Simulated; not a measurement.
# NaS6: one candidate of a structure search, part 2 of 2

Aim: relax a trial structure of NaS6 and see where it ends.

DFT PBE, scalar-relativistic, plane waves, PAW.

## 4. Full relaxation

The end of the coarse run is made exact in the group found at a tolerance of 0.06 Å and reduced to its primitive cell.

input.yaml reads:

```yaml
crystal:
  lattice:
    - [6.3100599913, 0.0, 0.0]
    - [0.0, 6.3100599913, 0.0]
    - [0.0, 0.0, 6.3100599913]
  atoms:
    - { symbol: Na, position: [0.0, 0.0, 0.0] }
    - { symbol: S, position: [0.155356567, 0.5, 0.5] }
    - { symbol: S, position: [0.5, 0.155356567, 0.5] }
    - { symbol: S, position: [0.844643433, 0.5, 0.5] }
    - { symbol: S, position: [0.5, 0.844643433, 0.5] }
    - { symbol: S, position: [0.5, 0.5, 0.155356567] }
    - { symbol: S, position: [0.5, 0.5, 0.844643433] }
basis:
  ecutwfc: 420
kpoints:
  mp_grid: { grid: [6, 6, 6] }
hamiltonian:
  xc: pbe
scf:
  occupations: { method: gaussian, width: 0.1 }
output:
  forces: true
  stress: true
  eigenvalues: true
  write_density: true
  write_potential: true
  elf: true
  volumetric_format: npy
relax:
  adjacent_minimum: "off"
  f_tol: 0.01
  max_steps: 80
  cell: { stress_tol: 0.05 }
```

Run with:

```sh
> dft run input.yaml --threads 1 --pin off --max-ram 2048MiB --backend cpu --events-out ev --progress --plain --runs-dir out
```

Standard output, shortened:

```text
Warning: RAYON_NUM_THREADS=1 ignored (pool sized by the plan → 1); use --threads N
[...]
Pseudopotentials: kind: paw
Pseudopotential: Na, paw, valence charge 9, recommended cutoff 420 eV (normal), Na.paw
Pseudopotential: S, paw, valence charge 6, recommended cutoff 420 eV (normal), S.paw
Functional definition: PBE
[...]
Crystal: 7 atoms, lattice volume = 251.247 Å³
Basis set: ecut = 420 eV, 4945 PW (Γ), exchange–correlation on 90×90×90 points (8 copies of the dense FFT grid, shifted against one another)
Bands: 30, of which v1, the nominal top of the filled ones, is band 23 counted from 1 (22 counted from 0)
Symmetry: 48 space group operations
Space group: Pm-3m (ITA 221), of the structure as read, at distance tolerance 6.3e-5 Å
k-points: 20 of 216
[...]
SCF iter   1: F=—  HF=-6896.882056 eV  |F-HF|=—  |Δ(HF+E_count)|=         —  Δρ=2.65e-3  dr2=9.32e-2  ethr=1.77e-3  ⟨swp⟩=6.0  Hψ=2785  notcnv=0
[...]
       -0.000000      -0.000000       0.001363
  P = ⅓ Tr σ = 0.0014 GPa (0.014 kbar)
--- Band table (eV; the first three rows and the last of 20) ---
[...]
--- Relaxed structure (3 steps of the walk, 3 accepted, 1 SCFs on fresh bases) ---
  F+E_penalty+E_count = -6896.85048368 eV   max|allowed force component| = 2.921e-4 eV/Å   (the final SCF, on the basis selected at the relaxed cell)
  cell:  # Å, volume = 254.3538 Å³
    - [6.335964682091867, 6.419766481290785e-35, 2.246918268451775e-34]
    - [6.419766481290786e-35, 6.335964682091867, -4.81482486096809e-35]
    - [1.2839532962581572e-34, -4.81482486096809e-35, 6.335964682091867]
  atoms:
    - { symbol: Na, position: [1.472753268789845e-20, -2.94550653757972e-20, -1.0173859662415325e-35] }
    - { symbol: S, position: [0.15464041677438892, 0.5, 0.5] }
    - { symbol: S, position: [0.5, 0.15464041677438892, 0.5] }
    - { symbol: S, position: [0.8453595832256112, 0.5, 0.5] }
    - { symbol: S, position: [0.5, 0.8453595832256112, 0.5] }
    - { symbol: S, position: [0.5, 0.5, 0.15464041677438892] }
    - { symbol: S, position: [0.5, 0.5, 0.8453595832256112] }
```

Wall time 39 s (1 thread of Arm Neoverse V1, shared host); peak memory 0.48 GiB.

Relaxation path:

```
step  E - E(step 1) (eV/cell)  largest force component (eV/Å)  pressure (GPa)  volume (Å³)
   1                   0.0000                          0.0313            0.13       251.25
   2                  -0.0014                          0.0025            0.06       253.12
   3                  -0.0016                          0.0003            0.00       254.35
   4                  -0.0017                          0.0003            0.00       254.35
```

Step 1 is the start. Step 4 repeats the geometry before it on a plane-wave basis chosen anew for that cell, so its energy need not be comparable with the rows above.

|  | before | after | change |
| --- | --- | --- | --- |
| a (Å) | 6.310 | 6.336 | +0.4 % |
| b (Å) | 6.310 | 6.336 | +0.4 % |
| c (Å) | 6.310 | 6.336 | +0.4 % |
| volume (Å³/atom) | 35.89 | 36.34 | +1.2 % |
| shortest distance (Å) | 1.961 | 1.960 | -0.1 % |
| space group (0.01 Å) | Pm-3m | Pm-3m | same |

Forces and stress were held to the start's 48 operations: a distortion of lower symmetry was not tested.

Density in a lattice plane of the grid's cell (edges 6.34 and 6.34 Å, at 0.500 of the third edge), which holds S.

Ten even steps from ' ' (0.00 e/Å³) to '@' (1.22 e/Å³):
```
                ..==**@@@@@@**==..              
              ..::++%%##++##%%++::..            
              ..--**%%==  ==%%**--..            
              ..--**%%##==##%%**--..            
              ..::==**%%%%%%**==::..            
  ..................--======--..................
::::--====--::....  ..........  ....::--====--::
==++##%%%%%%++--..              ..--++%%%%%%##++
##%%%%****%%##==..              ..==##%%****%%%%
@@@@##....++%%++::              ::++%%++....##@@
##%%%%****%%##==..              ..==##%%****%%%%
==++##%%%%%%++--..              ..--++%%%%%%##++
::::--====--::....  ..........  ....::--====--::
  ..................--======--..................
              ..::==**%%%%%%**==::..            
              ..--**%%##==##%%**--..            
              ..--**%%==  ==%%**--..            
              ..::++%%##++##%%++::..            
                ..==**@@@@@@**==..              
                ..--++%%@@%%++--..              
```
Columns run along the first of these edges and rows up along the second, over one cell in 24 and 20 even steps from the bottom left corner. Atoms in the plane (fractional): S at (0.15, 0.50), S at (0.85, 0.50), S at (0.50, 0.15), S at (0.50, 0.85).

ELF in the same plane.

Values, 12 rows by 12 columns:
```
0.00 0.00 0.03 0.29 0.68 0.71 0.36 0.71 0.68 0.29 0.03 0.00
0.02 0.03 0.05 0.31 0.85 0.75 0.02 0.75 0.85 0.31 0.05 0.03
0.13 0.29 0.31 0.13 0.63 0.88 0.75 0.88 0.63 0.13 0.31 0.29
0.40 0.68 0.85 0.63 0.15 0.42 0.60 0.42 0.15 0.63 0.85 0.68
0.69 0.71 0.75 0.88 0.42 0.04 0.04 0.04 0.42 0.88 0.75 0.71
0.80 0.36 0.02 0.75 0.60 0.04 0.01 0.04 0.60 0.75 0.02 0.36
0.69 0.71 0.75 0.88 0.42 0.04 0.04 0.04 0.42 0.88 0.75 0.71
0.40 0.68 0.85 0.63 0.15 0.42 0.60 0.42 0.15 0.63 0.85 0.68
0.13 0.29 0.31 0.13 0.63 0.88 0.75 0.88 0.63 0.13 0.31 0.29
0.02 0.03 0.05 0.31 0.85 0.75 0.02 0.75 0.85 0.31 0.05 0.03
0.00 0.00 0.03 0.29 0.68 0.71 0.36 0.71 0.68 0.29 0.03 0.00
0.00 0.00 0.02 0.13 0.40 0.69 0.80 0.69 0.40 0.13 0.02 0.00
```
Columns run along the first of these edges and rows up along the second, over one cell in 12 and 12 even steps from the bottom left corner. Atoms in the plane (fractional): S at (0.15, 0.50), S at (0.85, 0.50), S at (0.50, 0.15), S at (0.50, 0.85).

Both are smooth fields of the valence electrons: close to the nuclei they are not physical.

Outside the cores ELF peaks at 0.91 beside S, off the lines to its neighbours, 0.8 Å from S; 0.91 in the shell around S, 0.8 Å from S; 0.80 on the S–S line, 1.0 Å from S.

## 5. Variant: ecutwfc 40.4 Ry, mp_grid.grid [8, 8, 8], accuracy high

input.yaml reads:

```yaml
crystal:
  lattice:
    - [6.3359646821, 0.0, 0.0]
    - [0.0, 6.3359646821, 0.0]
    - [0.0, 0.0, 6.3359646821]
  atoms:
    - { symbol: Na, position: [0.0, 0.0, 0.0] }
    - { symbol: S, position: [0.1546404168, 0.5, 0.5] }
    - { symbol: S, position: [0.5, 0.1546404168, 0.5] }
    - { symbol: S, position: [0.8453595832, 0.5, 0.5] }
    - { symbol: S, position: [0.5, 0.8453595832, 0.5] }
    - { symbol: S, position: [0.5, 0.5, 0.1546404168] }
    - { symbol: S, position: [0.5, 0.5, 0.8453595832] }
basis:
  ecutwfc: "40.4 Ry"
kpoints:
  mp_grid: { grid: [8, 8, 8] }
hamiltonian:
  xc: pbe
scf:
  occupations: { method: gaussian, width: 0.1 }
output:
  forces: true
  eigenvalues: true
  stress: true
accuracy: high
```

Run with:

```sh
> dft run input.yaml --threads 1 --pin off --max-ram 2048MiB --backend cpu --events-out ev --progress --plain --runs-dir out
```

Standard output, shortened:

```text
Warning: RAYON_NUM_THREADS=1 ignored (pool sized by the plan → 1); use --threads N
[...]
[... 4 set-up lines as earlier in the session ...]
[...]
Crystal: 7 atoms, lattice volume = 254.354 Å³
Basis set: ecut = 549.6700021689576 eV, 7441 PW (Γ), exchange–correlation on 120×120×120 points (8 copies of the dense FFT grid, shifted against one another)
Bands: 30, of which v1, the nominal top of the filled ones, is band 23 counted from 1 (22 counted from 0)
[... 2 set-up lines as earlier in the session ...]
k-points: 35 of 512
[...]
SCF iter   1: F=—  HF=-6896.903835 eV  |F-HF|=—  |Δ(HF+E_count)|=         —  Δρ=2.60e-3  dr2=9.17e-2  ethr=1.77e-3  ⟨swp⟩=6.1  Hψ=4899  notcnv=0
[...]
SCF iter   9: F=-6896.870999 eV  HF=-6896.870999 eV  |F-HF|=1.82e-11  |Δ(HF+E_count)|=  3.62e-10  Δρ=1.12e-7  dr2=3.34e-11  ethr=1.00e-12  ⟨swp⟩=5.0  Hψ=3709  notcnv=0
[...]
SCF converged after 9 iterations
Free energy (F): -6896.870999 eV
[...]
E sigma→0 (E₀):  -6896.854369 eV
Entropy (-TS):   -0.033259 eV (-4.751 meV/atom)
Fermi energy:    1.842412 eV
[...]
--- Forces (eV/Å), atoms counted from 1 ---
  atom   1  Na     0.00000000    -0.00000000    -0.00000000
  atom   2  S      0.00056443     0.00000000    -0.00000000
  atom   3  S     -0.00000000     0.00056443     0.00000000
  atom   4  S     -0.00056443    -0.00000000     0.00000000
  atom   5  S      0.00000000    -0.00056443     0.00000000
  atom   6  S      0.00000000     0.00000000     0.00056443
  atom   7  S      0.00000000     0.00000000    -0.00056443
[...]
--- Stress (GPa, compression-positive) ---
       -0.062864      -0.000000      -0.000000
        0.000000      -0.062864       0.000000
        0.000000       0.000000      -0.062864
  P = ⅓ Tr σ = -0.0629 GPa (-0.629 kbar)
--- Band table (eV; the first three rows and the last of 35) ---
[...]
```

Run time: 24 s. Hardware: 1 thread of Arm Neoverse V1, shared host; peak memory 0.69 GiB.

```tsv
run	ending	energy change	pressure (GPa)	gap (eV)	force (eV/Å)	cycles	time
step 4	converged	0	0.0	0.00	0.00	-	39 s
variant	converged	-2.9 meV/atom	-0.1	0.00	0.00	9	24 s
```

Changing the cutoff, k-point mesh and accuracy level moves the energy by -2.9 meV/atom. More than one kind of setting changed, and this run alone doesn't tell their shares apart.

## 6. Results

This closing draws on all 2 parts. Changes of volume or cell count from the first structure of part 1.

| quantity | value |
| --- | --- |
| symmetry at the end (tolerance 0.05 Å) | space group Pm-3m (No. 221) |
| conventional cell | a = 6.336 Å, b = 6.336 Å, c = 6.336 Å, α = 90.00°, β = 90.00°, γ = 90.00° |
| volume | 36.34 Å³/atom |
| energy over the elements | +0.28 eV/atom |
| gap on the mesh | none (metal) |

The space group Pm-3m (No. 221) is kept, and the volume per atom grows by 53.8 % from the first guess. The formation energy is positive, so the separate elements lie lower. No finished test with a distortion of lower symmetry is shown, so the end may be a saddle point. Spin polarisation is off in the runs that give these values; a magnetic solution could lie lower.
